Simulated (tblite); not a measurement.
**CH₃BN₂O: geometry, infrared bands**

What infrared bands should CH₃BN₂O (`C=NBN=O`) show?

The runs use tblite 0.8.0; the level of theory stands in each step. All values are computed, except where a source is named. Atoms count from 0, in the outputs and in this text.

5 further runs of the same task are left out: 5 for a known fault of the program.

## (1) The molecule as given

8 atoms, charge 0, multiplicity 1; geometry from: force field or distance geometry start.

Bonds of the start (Å): C0–N1 1.26, N1–B2 1.50, B2–N3 1.50, N3–O4 1.21, C0–H5 1.08, C0–H6 1.09, B2–H7 1.18.

## (2) Optimising the geometry with GFN2-xTB

The job: settings as JSON, then the geometry in Å.

```
{"job": {"kind": "relax", "xc": "GFN2-xTB", "basis": "xTB"}, "charge": 0, "multiplicity": 1}
C     -1.521000    -0.236700     0.533800
N     -0.328700    -0.468000     0.192800
B      0.800400     0.519300     0.179200
N      2.185200    -0.007900     0.402400
O      2.360300    -1.153500     0.059800
H     -1.913200     0.726400     0.840700
H     -2.233600    -1.058400     0.502100
H      0.659600     1.688200     0.299400
```

The run is started by

```console
$ OMP_NUM_THREADS=1 python probes_run.py task.json out
```

One launch serves the whole session: the jobs run in the order shown.

The log of the run:

```text
step      E/eV     max force
  0    -398.62130    3.077
  1    -398.80975    2.843
  2    -399.08117    5.444
  3    -399.31291    2.332
  4    -399.61726    1.961
  5    -399.74038    1.008
  6    -399.76567    0.437
  7    -399.77663    0.371
  8    -399.79000    0.583
  9    -399.79997    0.554
 10    -399.81118    0.369
 11    -399.81944    0.263
 12    -399.82541    0.348
 13    -399.83921    0.495
 14    -399.87218    1.476
 15    -399.89519    2.969
 16    -399.94311    0.990
 17    -399.97411    0.529
 18    -400.00724    1.551
 19    -400.03074    0.807
 20    -400.05516    0.551
 21    -400.07344    0.568
 22    -400.08065    0.380
 23    -400.09397    0.426
 24    -400.10557    0.254
 25    -400.11200    0.428
 26    -400.11711    0.236
 27    -400.12138    0.200
 28    -400.12701    0.142
 29    -400.12918    0.133
 30    -400.13045    0.131
 31    -400.13088    0.112
 32    -400.13145    0.131
 33    -400.13205    0.080
 34    -400.13252    0.070
 35    -400.13277    0.040
 36    -400.13295    0.039
 37    -400.13315    0.043
 38    -400.13335    0.042
 39    -400.13346    0.026
 40    -400.13350    0.019
 41    -400.13353    0.017
 42    -400.13356    0.022
 43    -400.13360    0.018
 44    -400.13362    0.012
 45    -400.13363    0.011
 46    -400.13364    0.014
 47    -400.13367    0.021
 48    -400.13370    0.027
 49    -400.13376    0.029
 50    -400.13384    0.034
 51    -400.13399    0.060
 52    -400.13439    0.099
 53    -400.13489    0.245
 54    -400.13611    0.150
 55    -400.13820    0.114
 56    -400.12887    0.601
 57    -400.13961    0.104
 58    -400.14014    0.029
 59    -400.13970    0.267
 60    -400.14072    0.034
 61    -400.14090    0.050
 62    -400.14114    0.102
 63    -400.14132    0.069
 64    -400.14167    0.013
 65    -400.14174    0.014
 66    -400.14176    0.014
 67    -400.14177    0.015
 68    -400.14181    0.020
 69    -400.14188    0.026
 70    -400.14198    0.037
 71    -400.14208    0.032
 72    -400.14212    0.016
 73    -400.14213    0.010
```

It took 0.38 s on 1 thread of Arm Neoverse N1, shared host.

The steps of the relaxation: (not every step is listed) (the energy doesn't fall at every step)

| step | energy from step 0 (eV) | largest force (eV/Å) |
| --- | --- | --- |
| 0 | 0.0000 | 3.0767 |
| 1 | -0.1884 | 2.8432 |
| 2 | -0.4599 | 5.4442 |
| 3 | -0.6916 | 2.3323 |
| 4 | -0.9960 | 1.9612 |
| 5 | -1.1191 | 1.0084 |
| 6 | -1.1444 | 0.4372 |
| 7 | -1.1553 | 0.3714 |
| 8 | -1.1687 | 0.5828 |
| 14 | -1.2509 | 1.4763 |
| 20 | -1.4339 | 0.5512 |
| 26 | -1.4958 | 0.2356 |
| 32 | -1.5101 | 0.1312 |
| 38 | -1.5120 | 0.0420 |
| 44 | -1.5123 | 0.0119 |
| 50 | -1.5125 | 0.0338 |
| 56 | -1.5076 | 0.6008 |
| 62 | -1.5198 | 0.1025 |
| 68 | -1.5205 | 0.0201 |
| 69 | -1.5206 | 0.0262 |
| 70 | -1.5207 | 0.0370 |
| 71 | -1.5208 | 0.0321 |
| 72 | -1.5208 | 0.0163 |
| 73 | -1.5208 | 0.0102 |

Distances of close pairs at the start and the end, largest changes first:

| bond | before (Å) | after (Å) | change (Å) |
| --- | --- | --- | --- |
| B2–N3 | 1.498 | 1.320 | -0.179 |
| N1–B2 | 1.500 | 1.429 | -0.071 |
| C0–N1 | 1.261 | 1.246 | -0.016 |
| C0–H5 | 1.084 | 1.096 | +0.012 |
| N3–O4 | 1.208 | 1.199 | -0.009 |
| B2–H7 | 1.183 | 1.175 | -0.009 |
| C0–H6 | 1.088 | 1.086 | -0.002 |

The next job starts from the end point, and lists it.

## (3) Infrared spectrum with GFN2-xTB

The job: settings as JSON, then the geometry in Å.

```
{"job": {"kind": "ir", "xc": "GFN2-xTB", "basis": "xTB"}, "charge": 0, "multiplicity": 1}
C     -1.650126    -0.155064     0.591755
N     -0.544446    -0.346832     0.050726
B      0.737920     0.274679     0.150945
N      1.894983    -0.358933     0.191284
O      3.037114    -0.638888     0.426353
H     -1.848385     0.554093     1.403370
H     -2.503362    -0.739941     0.259589
H      0.885359     1.420298    -0.063752
```

The log of the run:

```text
mode    cm-1     km/mol
  1      68.8      1.43
  2     190.3     11.86
  3     219.6      5.56
  4     283.7      7.83
  5     426.4      2.30
  6     502.2      3.42
  7     618.2     12.14
  8     811.5     20.69
  9     903.1      6.61
 10     974.2      8.39
 11    1121.9      9.34
 12    1259.1    156.74
 13    1440.6      1.37
 14    1763.2     21.29
 15    1945.3    907.38
 16    2538.7     13.28
 17    2853.8    122.55
 18    2986.3     31.96
```

Wall time 0.18 s (1 thread of Arm Neoverse N1, shared host).

Which atoms move in the most intense modes:

| cm⁻¹ | km/mol | atoms |
| --- | --- | --- |
| 618 | 12.1 | B2 31 %, H7 24 %, N1 17 %, H6 14 % |
| 812 | 20.7 | H7 79 % |
| 1259 | 156.7 | B2 63 %, O4 28 % |
| 1763 | 21.3 | N1 50 %, C0 47 % |
| 1945 | 907.4 | N3 65 %, O4 20 %, B2 14 % |
| 2539 | 13.3 | H7 92 % |
| 2854 | 122.5 | H5 92 % |
| 2986 | 32.0 | H6 93 % |

## (4) Summary of results

| quantity | value |
| --- | --- |
| strongest single infrared mode (GFN2-xTB) | 1945 cm⁻¹, 907 km/mol |
| zero-point energy (GFN2-xTB) | 29.9 kcal/mol |

The optimisation took 73 steps and gained 1.521 eV; among the close pairs (by a distance rule), B2–N3 changed most, from 1.498 to 1.320 Å. No mode is imaginary among the 18: a minimum at this level. The strongest single mode, at 1945 cm⁻¹, moves mainly N3. Unscaled tight-binding wavenumbers are off by several per cent, some by more. Its intensities can rank the bands wrongly.
